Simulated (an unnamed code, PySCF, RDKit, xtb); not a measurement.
# Isomers of C3H9BOSi, a sample narrowed down

Which of a sample of isomers of C3H9BOSi is the most stable in the gas at 298.15 K, and what are its properties? The sample is small against all isomers, and the most stable one of this formula need not be in it.

Plan: many cheap relaxations first (GFN2-xTB), then density-functional screening, relaxation at r2SCAN-D4/def2-SVP, vibrations (at GFN2-xTB) and a final energy. The numbers are computed, not measured.

## Step 1: Candidates

Isomers were taken from a list of plausible structures; this is a sample, not all of them. That gives 12 candidates.

| label | SMILES | spin |
| --- | --- | --- |
| c246 | C=C(C)OB[SiH3] | singlet |
| c404 | [SiH3][C@@H]1CBOC1 | singlet |
| c440 | CBO[C@@H]1C[SiH2]1 | singlet |
| c489 | C=CCB(O)[SiH3] | singlet |
| c546 | COB[C@@H]1C[SiH2]1 | singlet |
| c572 | BO[SiH2]C(=C)C | singlet |
| c582 | C/C=C/BO[SiH3] | singlet |
| c672 | C=CCOB[SiH3] | singlet |
| c701 | OB([SiH3])C1CC1 | singlet |
| c865 | BO[SiH2]C1CC1 | singlet |
| c891 | C=CB(O)C[SiH3] | singlet |
| c936 | C=C(BC)[SiH2]O | singlet |

Candidates are built by distance geometry, with a force field where one applies, in up to four conformers (letters a to d).

Q: Predict the outcome of this search (final energies at CCSD(T)/def2-SVP + MP2/def2-TZVPP - MP2/def2-SVP).

| quantity | value |
| --- | --- |
| lowest structure found | C/C=C/BO[SiH3], singlet |
| next finalist | BO[SiH2]C(=C)C, singlet, 5.7 kcal/mol higher in G |
| share at equilibrium, among the finalists | 100.0 % |
| dipole moment (PBE0/def2-SVPD) | 1.82 D |
| HOMO energy (PBE0/def2-SVPD) | -7.69 eV |
| LUMO energy (PBE0/def2-SVPD) | -1.11 eV |
| HOMO–LUMO gap (PBE0/def2-SVPD) | 6.58 eV |
| lowest excitation (TD-PBE0/def2-SVPD) | 5.35 eV (f = 0.001) |
| lowest triplet excitation, same level, Tamm-Dancoff | 3.77 eV |
| vertical ionisation energy | 9.63 eV |
| vertical electron affinity | -0.61 eV (unbound: the value depends on the basis) |
| vertical triplet less singlet | +3.73 eV |

The lowest structure found is `C/C=C/BO[SiH3]`. The margin of 5.7 kcal/mol over the next finalist is beyond the usual error of the last level; it says nothing of structures that weren't ranked. GFN2-xTB, r2SCAN-D4/def2-SVP, r2SCAN-D4/def2-SVP, relaxed, HF/def2-SVP and MP2/def2-SVP already put its bonding pattern lowest among the structures in one piece; HF/STO-3G favours the singlet [SiH3][C@@H]1CBOC1 (c404c, not a finalist). 4 minima inside the window were never screened. Lowest found is not proven lowest: the search is finite, and each finalist counts with one conformer. Only 12 drawn patterns were tried, so whole families of isomers are missing, and the result ranks this sample alone. The lowest isomer need not be the one that is made and kept in a bottle, which depends on barriers.
